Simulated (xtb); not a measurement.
**InNH2Cl2 (SMILES [NH2][In]([Cl])[Cl]): GFN1-xTB**

Aim: an optimisation with harmonic vibrations of InNH2Cl2. 

Program for the calculation: xtb 6.7.1.

6 further runs of the same task are left out: 6 set aside as unsound or not needed.

## Step 1: The molecule

The species is InNH2Cl2 (6 atoms), meant as a singlet with charge 0. As SMILES, `[NH2][In]([Cl])[Cl]`. The coordinates come from a PBE0-D4/def2-TZVP relaxation. The run starts from this shape.

Bond lengths: N1–In2 2.000 Å, In2–Cl3 2.308 Å, In2–Cl4 2.308 Å, N1–H5 1.010 Å, N1–H6 1.010 Å. Angles: N1–In2–Cl3 121.4°, N1–In2–Cl4 121.4°, Cl3–In2–Cl4 116.9°, In2–N1–H5 115.7°, In2–N1–H6 115.7°, H5–N1–H6 109.7°.

## Step 2: An optimisation with harmonic vibrations at GFN1-xTB

The input, geom.xyz:

```xyz
6

N     -0.15020     1.20250    -0.29880
In     0.21520    -0.72610     0.08250
Cl    -0.56620    -2.39510    -1.30750
Cl     1.62290    -1.36690     1.79610
H     -0.08000     1.82690     0.49240
H     -0.99960     1.39480    -0.81110
```

Launch:

```sh
xtb geom.xyz --gfn 1 --ohess vtight | tee run.log
```

Standard output:

```text
* xtb version 6.7.1
[...]
          :  # basis functions                  38          :
[...]
          :  # electrons                        24          :
[...]
          :  Hamiltonian                  GFN1-xTB          :
[...]
          :  net charge                          0          :
          :  unpaired electrons                  0          :
[...]
   *** convergence criteria satisfied after 10 iterations ***
[...]
   *** GEOMETRY OPTIMIZATION CONVERGED AFTER 10 ITERATIONS ***
[...]
   *** convergence criteria satisfied after 3 iterations ***
[...]
         ::                     SUMMARY                     ::
         :::::::::::::::::::::::::::::::::::::::::::::::::::::
         :: total energy             -14.379780829873 Eh    ::
         :: gradient norm              0.000003527540 Eh/a0 ::
         :: HOMO-LUMO gap              3.398491641090 eV    ::
         ::.................................................::
         :: SCC energy               -14.427891531112 Eh    ::
         :: -> electrostatic           0.022881026053 Eh    ::
         :: repulsion energy           0.050151030122 Eh    ::
         :: dispersion energy         -0.002040328883 Eh    ::
         :: halogen bond corr.         0.000000000000 Eh    ::
         :: add. restraining           0.000000000000 Eh    ::
         :: total charge               0.000000000000 e     ::
         :::::::::::::::::::::::::::::::::::::::::::::::::::::
[...]
        12        2.0000           -0.4255943             -11.5810 (HOMO)
        13                         -0.3007020              -8.1825 (LUMO)
[...]
     #   Z sym  total        # sym  WBO       # sym  WBO       # sym  WBO
 ---------------------------------------------------------------------------
     1   7      3.095 --     5      0.946     6      0.946     2      0.761
                             3      0.221     4      0.221
     2  49      2.460 --     3      0.835     4      0.835     1      0.761
     3  17      1.204 --     2      0.835     1      0.221     4      0.145
     4  17      1.204 --     2      0.835     1      0.221     3      0.145
     5   1      0.965 --     1      0.946
     6   1      0.965 --     1      0.946
 ---------------------------------------------------------------------------
[...]
 projected vibrational frequencies (cm⁻¹)
eigval :       -0.00    -0.00    -0.00    -0.00     0.00     0.00
eigval :       60.78    78.90    82.69   156.99   297.31   345.53
eigval :      457.92   768.11   791.60  1507.64  3386.44  3457.73
 reduced masses (amu)
    1:     10.84    2:     21.72    3:     45.17    4:     33.60    5:     26.94    6:     10.32
    7:      9.84    8:     30.00    9:      3.60   10:      1.18   11:     27.68   12:     35.55
   13:      6.26   14:      1.21   15:      1.07   16:      1.09   17:      1.05   18:      1.09
 IR intensities (km·mol⁻¹)
[...]
         ::                  THERMODYNAMIC                  ::
         :::::::::::::::::::::::::::::::::::::::::::::::::::::
         :: total free energy         -14.387771034733 Eh   ::
         ::.................................................::
         :: total energy              -14.379780829873 Eh   ::
         :: zero point energy           0.025952070350 Eh   ::
         :: G(RRHO) w/o ZPVE           -0.033942275209 Eh   ::
         :: G(RRHO) contrib.           -0.007990204860 Eh   ::
         :::::::::::::::::::::::::::::::::::::::::::::::::::::
[...]
          | TOTAL ENERGY              -14.379780829873 Eh   |
          | TOTAL ENTHALPY            -14.345843478233 Eh   |
          | TOTAL FREE ENERGY         -14.387771034733 Eh   |
          | GRADIENT NORM               0.000003531729 Eh/α |
[...]
```

Standard error:

```text
normal termination of xtb
```

It also wrote xtbopt.xyz:

```text
6
 energy: -14.379780829873 gnorm: 0.000003527540 xtb: 6.7.1 (unknown-commit)
N           -0.09203925116019        1.25971279364499       -0.35879676935799
In           0.04449606164325       -0.74551928085748        0.20931520551520
Cl          -0.50850437469830       -2.42266806323915       -1.34568152848587
Cl           1.68639856151821       -1.39160159600557        1.76605957687014
H           -0.09258487607485        1.83019254404955        0.48149210327421
H           -0.99566661777515        1.40598330099109       -0.79878862324550
```

It took 0.25 s on 1 thread of Arm Neoverse V1, shared host.

## Step 3: Results

Level: GFN1-xTB.

| quantity | value |
| --- | --- |
| total energy at the end | -14.37978 Eh |
| dipole moment | 5.32 D |
| HOMO energy | -11.58 eV |
| LUMO energy | -8.18 eV |
| HOMO–LUMO gap | 3.40 eV |
| dispersion energy | -5.36 kJ/mol |
| lowest harmonic wavenumber | 61 cm⁻¹ |
| highest harmonic wavenumber | 3458 cm⁻¹ |
| zero-point energy | 68.1 kJ/mol |

What this shows: At the final geometry: Bond lengths: N1–In2 2.089 Å, In2–Cl3 2.353 Å, In2–Cl4 2.353 Å, N1–H5 1.016 Å, N1–H6 1.016 Å. Angles: N1–In2–Cl3 119.3°, N1–In2–Cl4 119.3°, Cl3–In2–Cl4 113.9°, In2–N1–H5 108.3°, In2–N1–H6 108.3°, H5–N1–H6 106.1°. All 12 modes are real, so the shape is a minimum at this level. Mulliken charges run from -0.47 on N1 to +0.51 on In2.
